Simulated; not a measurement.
# ThPd2Ge2 (ThCr2Si2 type): an atom of Pd hops into a vacancy

Aim: the barrier for Pd7 to jump 3.07 Å into the empty Pd site beside it, in a 1×1×2 supercell of ThPd2Ge2 (ThCr2Si2 type) with one Pd atom removed. Both ends are relaxed, then joined by a climbing-image band.

All numbers below are computed with an electronic-structure code (DFT PBE, scalar-relativistic, plane waves, PAW).

## Step 1: Starting point

The cell holds 9 atoms (Ge4Pd3Th2): a = 5.948 Å, b = 5.948 Å, c = 11.896 Å, α = 137.13°, β = 137.13°, γ = 62.24°.

The empty site lies at (6.52, 0.00, -2.55) Å, and Pd7 starts at (4.35, 2.17, -2.55) Å.

As a file:

```xyz
9
Lattice="-2.1736 2.1736 5.0922 2.1736 -2.1736 5.0922 4.3472 4.3472 -10.1844" Properties=species:S:1:pos:R:3 pbc="T T T"
Th    0.0000    0.0000    0.0000
Pd    0.0000    2.1736    2.5461
Pd    2.1736    0.0000    2.5461
Ge    0.0000    0.0000    3.8533
Ge    0.0000    0.0000    6.3310
Th    2.1736    2.1736   -5.0922
Pd    4.3472    2.1736   -2.5461
Ge    2.1736    2.1736   -1.2388
Ge    2.1736    2.1736    1.2388
```

The cell is a 1×1×2 repeat of the one that an earlier session relaxed at this level (19.247 Å³/atom, 0.00 GPa).

## Step 2: The supercell without the vacancy, for reference

input.yaml reads:

```yaml
crystal:
  lattice:
    - [-2.1736103166, 2.1736103166, 5.0921785078]
    - [2.1736103166, -2.1736103166, 5.0921785078]
    - [4.3472206332, 4.3472206332, -10.1843570156]
  atoms:
    - { symbol: Th, position: [0.0, 0.0, 0.0] }
    - { symbol: Pd, position: [0.75, 0.25, 0.25] }
    - { symbol: Pd, position: [0.25, 0.75, 0.25] }
    - { symbol: Ge, position: [0.3783593492, 0.3783593492, 0.0] }
    - { symbol: Ge, position: [0.6216406508, 0.6216406508, 0.0] }
    - { symbol: Th, position: [0.0, 0.0, 0.5] }
    - { symbol: Pd, position: [0.75, 0.25, 0.75] }
    - { symbol: Pd, position: [0.25, 0.75, 0.75] }
    - { symbol: Ge, position: [0.3783593492, 0.3783593492, 0.5] }
    - { symbol: Ge, position: [0.6216406508, 0.6216406508, 0.5] }
basis:
  ecutwfc: 420
  ecutrho_ratio: 4
kpoints:
  mp_grid: { grid: [4, 4, 4] }
hamiltonian:
  xc: pbe
scf:
  occupations: { method: gaussian, width: 0.05 }
output:
  forces: true
  stress: true
  eigenvalues: true
```

The run is started by

```console
dft run input.yaml --threads 8 --pin off --max-ram 12288MiB --backend cpu --events-out ev --progress --plain --runs-dir out
```

Log, cut to the lines that bear on the results:

```text
Warning: RAYON_NUM_THREADS=8 ignored (pool sized by the plan → 8); use --threads N
[...]
Pseudopotentials: kind: paw
Pseudopotential: Th, paw, valence charge 12, recommended cutoff 420 eV (normal), Th.paw
Pseudopotential: Pd, paw, valence charge 18, recommended cutoff 420 eV (normal), Pd.paw
Pseudopotential: Ge, paw, valence charge 14, recommended cutoff 420 eV (normal), Ge.paw
Functional definition: PBE
[...]
Crystal: 10 atoms, lattice volume = 192.467 Å³
Basis set: ecut = 420 eV, 3755 PW (Γ), exchange–correlation on 80×80×160 points (8 copies of the dense FFT grid, shifted against one another)
Bands: 92, of which v1, the nominal top of the filled ones, is band 76 counted from 1 (75 counted from 0)
Symmetry: 16 space group operations
Space group: I4/mmm (ITA 139), of the structure as read, at distance tolerance 5.8e-5 Å
k-points: 21 of 64
[...]
SCF iter   1: F=—  HF=-71546.801922 eV  |F-HF|=—  |Δ(HF+E_count)|=         —  Δρ=3.41e-3  dr2=3.46e-2  ethr=1.77e-3  ⟨swp⟩=5.8  Hψ=6494  notcnv=0  defer=4
[...]
SCF iter   7: F=-71546.800421 eV  HF=-71546.800421 eV  |F-HF|=1.18e-9  |Δ(HF+E_count)|=   9.59e-8  Δρ=1.60e-6  dr2=3.21e-9  ethr=4.19e-11  ⟨swp⟩=4.0  Hψ=5440  notcnv=0
[...]
SCF converged after 7 iterations
Free energy (F): -71546.800421 eV
[...]
E sigma→0 (E₀):  -71546.800353 eV
Entropy (-TS):   -0.000136 eV (-0.014 meV/atom)
Fermi energy:    15.899365 eV
[...]
--- Forces (eV/Å), atoms counted from 1 ---
  atom   1  Th     0.00000000     0.00000000     0.00000000
  atom   2  Pd    -0.00000000    -0.00000000     0.00000000
  atom   3  Pd     0.00000000    -0.00000000     0.00000000
  atom   4  Ge     0.00000000     0.00000000     0.01075863
  atom   5  Ge     0.00000000     0.00000000    -0.01075863
  atom   6  Th     0.00000000     0.00000000     0.00000000
  atom   7  Pd     0.00000000    -0.00000000     0.00000000
  atom   8  Pd     0.00000000    -0.00000000     0.00000000
[...]
--- Stress (GPa, compression-positive) ---
        0.193625      -0.065474      -0.000000
       -0.065474       0.193625       0.000000
        0.000000       0.000000      -0.114280
  P = ⅓ Tr σ = 0.0910 GPa (0.910 kbar)
--- Band table (eV; the first three rows and the last of 21) ---
[...]
```

Wall time 4 s (8 threads of Intel Xeon Platinum 8259CL at 2.50GHz (Skylake/Cascade Lake), shared host); peak memory 1.3 GiB.

Result: volume 19.247 Å³/atom, pressure 0.09 GPa, metallic.

## Step 3: Relaxing the first end

input.yaml: that of step 2 with these lines changed.

```diff
@@ -12,3 +12,2 @@
     - { symbol: Th, position: [0.0, 0.0, 0.5] }
-    - { symbol: Pd, position: [0.75, 0.25, 0.75] }
     - { symbol: Pd, position: [0.25, 0.75, 0.75] }
@@ -29 +28,4 @@
   eigenvalues: true
+relax:
+  f_tol: 0.03
+  max_steps: 30
```

The run is started by

```console
dft run input.yaml --threads 8 --pin off --max-ram 12288MiB --backend cpu --events-out ev --progress --plain --runs-dir out
```

Log, cut to the lines that bear on the results:

```text
Warning: output.stress: scf.convergence.dr2_threshold = 1e-7 eV (the SCF's general default) is looser than the 9e-10 eV advised for a printed stress (1e-10 eV for each atom of the cell: 9). What an SCF threshold leaves in a stress goes as its square root, and in the free energy as the [...]
Warning: RAYON_NUM_THREADS=8 ignored (pool sized by the plan → 8); use --threads N
[...]
[... 5 set-up lines as earlier in the session ...]
[...]
Crystal: 9 atoms, lattice volume = 192.467 Å³
Basis set: ecut = 420 eV, 3755 PW (Γ), exchange–correlation on 80×80×160 points (8 copies of the dense FFT grid, shifted against one another)
Bands: 81, of which v1, the nominal top of the filled ones, is band 67 counted from 1 (66 counted from 0)
Symmetry: 4 space group operations
Space group: C222 (ITA 21), of the structure as read, at distance tolerance 5.8e-5 Å
k-points: 21 of 64 (time reversal used)
[...]
SCF iter   1: F=—  HF=-64572.336414 eV  |F-HF|=—  |Δ(HF+E_count)|=         —  Δρ=3.87e-3  dr2=3.07e-2  ethr=1.77e-3  ⟨swp⟩=5.4  Hψ=5855  notcnv=0  defer=1
[...]
relax step   1: F+E_penalty+E_count = -64572.33819541 eV  Δ(F+E_penalty+E_count) = +0.000e0 eV  max|allowed force component| = 5.274e-1 eV/Å  Δτ_max = 0.0000 Å  (6 SCF iters, dr2 threshold 2.25e-5 eV, accepted)
[...]
relax step   2: F+E_penalty+E_count = -64572.45857147 eV  Δ(F+E_penalty+E_count) = -1.204e-1 eV  max|allowed force component| = 1.146e-1 eV/Å  Δτ_max = 0.0893 Å  (6 SCF iters, dr2 threshold 1.74e-5 eV, accepted)
[...]
relax step   3: F+E_penalty+E_count = -64572.46827309 eV  Δ(F+E_penalty+E_count) = -9.702e-3 eV  max|allowed force component| = 6.866e-2 eV/Å  Δτ_max = 0.0406 Å  (7 SCF iters, accepted)
[...]
SCF iter   5: F=-64572.470021 eV  HF=-64572.470021 eV  |F-HF|=1.91e-8  |Δ(HF+E_count)|=   2.26e-7  Δρ=5.62e-6  dr2=6.77e-8  ethr=1.36e-9  ⟨swp⟩=2.0  Hψ=2816  notcnv=0  defer=160
```

## Step 4: More of the same log: one Pd removed, atoms relaxed

The log, continued, cut to the lines that bear on the results:

```text
SCF iter   6: F=-64572.470021 eV  HF=-64572.470021 eV  |F-HF|=3.58e-9  |Δ(HF+E_count)|=   6.20e-9  Δρ=1.48e-6  dr2=6.26e-9  ethr=5.05e-11  ⟨swp⟩=6.9  Hψ=6670  notcnv=0
[...]
relax step   4: F+E_penalty+E_count = -64572.47002110 eV  Δ(F+E_penalty+E_count) = -1.748e-3 eV  max|allowed force component| = 3.114e-3 eV/Å  Δτ_max = 0.0153 Å  (6 SCF iters, accepted)
SCF converged after 6 iterations
Free energy (F): -64572.470021 eV
[...]
E sigma→0 (E₀):  -64572.468365 eV
Entropy (-TS):   -0.003313 eV (-0.368 meV/atom)
Fermi energy:    13.935122 eV
[...]
--- Forces (eV/Å), atoms counted from 1 ---
  atom   1  Th    -0.00311375    -0.00311375     0.00000000
  atom   2  Pd    -0.00000000    -0.00000000     0.00000000
  atom   3  Pd     0.00000000     0.00000000     0.00000000
  atom   4  Ge     0.00132548    -0.00087126     0.00150245
  atom   5  Ge    -0.00087126     0.00132548    -0.00150245
[...]
--- Relaxed structure (4 steps of the walk, 4 accepted, 0 SCFs on fresh bases) ---
  F+E_penalty+E_count = -64572.47002110 eV   max|allowed force component| = 3.114e-3 eV/Å
  atoms:
    - { symbol: Th, position: [0.003786641783861781, 0.003786641783861781, 0.003786641783861781] }
    - { symbol: Pd, position: [0.7500000000000001, 0.24999999999999992, 0.25000000000000006] }
    - { symbol: Pd, position: [0.24999999999999992, 0.7500000000000001, 0.25000000000000006] }
    - { symbol: Ge, position: [0.34727361687939234, 0.3754523685783704, -0.014063883293752993] }
    - { symbol: Ge, position: [0.6245986165331016, 0.5964198648341236, -0.014063883293752992] }
    - { symbol: Th, position: [-0.003786641783861844, -0.003786641783861844, 0.4962133582161381] }
    - { symbol: Pd, position: [0.24999999999999997, 0.7500000000000002, 0.7500000000000001] }
    - { symbol: Ge, position: [0.4035801351658764, 0.3754013834668984, 0.514063883293753] }
    - { symbol: Ge, position: [0.6245476314216295, 0.6527263831206075, 0.514063883293753] }
```

Wall time 21 s (8 threads of Intel Xeon Platinum 8259CL at 2.50GHz (Skylake/Cascade Lake), shared host); peak memory 1.2 GiB.

The steps of the relaxation:

```tsv
step	energy from step 1 (eV/cell)	largest force component (eV/Å)
1	0.0000	0.5274
2	-0.1204	0.1146
3	-0.1301	0.0687
4	-0.1318	0.0031
```

Step 1 is the start.

The largest move, 0.13 Å, is shared by several atoms, Ge4 among them.

## Step 5: Relaxing the second end

Pd7 now sits on the site that was empty.

input.yaml: that of step 3 with these lines changed.

```diff
@@ -12,3 +12,3 @@
     - { symbol: Th, position: [0.0, 0.0, 0.5] }
-    - { symbol: Pd, position: [0.25, 0.75, 0.75] }
+    - { symbol: Pd, position: [-0.25, 1.25, 0.75] }
     - { symbol: Ge, position: [0.3783593492, 0.3783593492, 0.5] }
```

The run is started by

```console
dft run input.yaml --threads 8 --pin off --max-ram 12288MiB --backend cpu --events-out ev --progress --plain --runs-dir out
```

Log, cut to the lines that bear on the results:

```text
Warning: output.stress: scf.convergence.dr2_threshold = 1e-7 eV (the SCF's general default) is looser than the 9e-10 eV advised for a printed stress (1e-10 eV for each atom of the cell: 9). What an SCF threshold leaves in a stress goes as its square root, and in the free energy as the [...]
Warning: RAYON_NUM_THREADS=8 ignored (pool sized by the plan → 8); use --threads N
[...]
[... 5 set-up lines as earlier in the session ...]
[...]
Crystal: 9 atoms, lattice volume = 192.467 Å³
Basis set: ecut = 420 eV, 3755 PW (Γ), exchange–correlation on 80×80×160 points (8 copies of the dense FFT grid, shifted against one another)
Bands: 81, of which v1, the nominal top of the filled ones, is band 67 counted from 1 (66 counted from 0)
[... 2 set-up lines as earlier in the session ...]
k-points: 21 of 64 (time reversal used)
[...]
SCF iter   1: F=—  HF=-64572.336421 eV  |F-HF|=—  |Δ(HF+E_count)|=         —  Δρ=3.87e-3  dr2=3.07e-2  ethr=1.77e-3  ⟨swp⟩=5.4  Hψ=5854  notcnv=0  defer=2
[...]
relax step   1: F+E_penalty+E_count = -64572.33819541 eV  Δ(F+E_penalty+E_count) = +0.000e0 eV  max|allowed force component| = 5.274e-1 eV/Å  Δτ_max = 0.0000 Å  (6 SCF iters, dr2 threshold 2.25e-5 eV, accepted)
[...]
relax step   2: F+E_penalty+E_count = -64572.45857146 eV  Δ(F+E_penalty+E_count) = -1.204e-1 eV  max|allowed force component| = 1.146e-1 eV/Å  Δτ_max = 0.0893 Å  (6 SCF iters, dr2 threshold 1.74e-5 eV, accepted)
[...]
relax step   3: F+E_penalty+E_count = -64572.46827309 eV  Δ(F+E_penalty+E_count) = -9.702e-3 eV  max|allowed force component| = 6.866e-2 eV/Å  Δτ_max = 0.0406 Å  (7 SCF iters, accepted)
[...]
SCF iter   5: F=-64572.470021 eV  HF=-64572.470021 eV  |F-HF|=1.91e-8  |Δ(HF+E_count)|=   2.26e-7  Δρ=5.62e-6  dr2=6.77e-8  ethr=1.36e-9  ⟨swp⟩=2.0  Hψ=2816  notcnv=0  defer=160
```

## Step 6: More of the same log: one Pd removed and a neighbour moved into its place, atoms relaxed

Output, continued, cut to the lines that bear on the results:

```text
SCF iter   6: F=-64572.470021 eV  HF=-64572.470021 eV  |F-HF|=3.60e-9  |Δ(HF+E_count)|=   6.08e-9  Δρ=1.49e-6  dr2=6.31e-9  ethr=5.05e-11  ⟨swp⟩=6.9  Hψ=6670  notcnv=0
[...]
relax step   4: F+E_penalty+E_count = -64572.47002110 eV  Δ(F+E_penalty+E_count) = -1.748e-3 eV  max|allowed force component| = 3.114e-3 eV/Å  Δτ_max = 0.0153 Å  (6 SCF iters, accepted)
SCF converged after 6 iterations
Free energy (F): -64572.470021 eV
[...]
E sigma→0 (E₀):  -64572.468365 eV
Entropy (-TS):   -0.003313 eV (-0.368 meV/atom)
Fermi energy:    13.935122 eV
[...]
--- Forces (eV/Å), atoms counted from 1 ---
  atom   1  Th    -0.00311384    -0.00311384     0.00000000
  atom   2  Pd    -0.00000000    -0.00000000     0.00000000
  atom   3  Pd     0.00000000     0.00000000     0.00000000
  atom   4  Ge    -0.00087125     0.00132570     0.00150252
  atom   5  Ge     0.00132570    -0.00087125    -0.00150252
[...]
--- Band table (eV; the first three rows and the last of 21) ---
[...]
--- Relaxed structure (4 steps of the walk, 4 accepted, 0 SCFs on fresh bases) ---
  F+E_penalty+E_count = -64572.47002110 eV   max|allowed force component| = 3.114e-3 eV/Å
  atoms:
    - { symbol: Th, position: [0.003786649653137574, 0.0037866496531375727, 0.003786649653137573] }
    - { symbol: Pd, position: [0.7500000000000001, 0.24999999999999992, 0.25000000000000006] }
    - { symbol: Pd, position: [0.24999999999999992, 0.7500000000000001, 0.25000000000000006] }
    - { symbol: Ge, position: [0.37545236111879715, 0.34727361413417435, -0.014063888052657502] }
    - { symbol: Ge, position: [0.5964198627758877, 0.6245986097605104, -0.014063888052657503] }
    - { symbol: Th, position: [-0.0037866496531375193, -0.0037866496531375193, 0.4962133503468624] }
    - { symbol: Pd, position: [-0.24999999999999986, 1.25, 0.75] }
    - { symbol: Ge, position: [0.37540139023948954, 0.40358013722411223, 0.5140638880526576] }
    - { symbol: Ge, position: [0.6527263858658254, 0.6245476388812028, 0.5140638880526576] }
```

Run time: 22 s. Hardware: 8 threads of Intel Xeon Platinum 8259CL at 2.50GHz (Skylake/Cascade Lake), shared host; peak memory 1.2 GiB.

The steps of the relaxation:

```tsv
step	energy from step 1 (eV/cell)	largest force component (eV/Å)
1	0.0000	0.5274
2	-0.1204	0.1146
3	-0.1301	0.0687
4	-0.1318	0.0031
```

Step 1 is the start.

The largest move, 0.13 Å, is shared by several atoms, Ge8 among them.

[end of part 1 of 2]
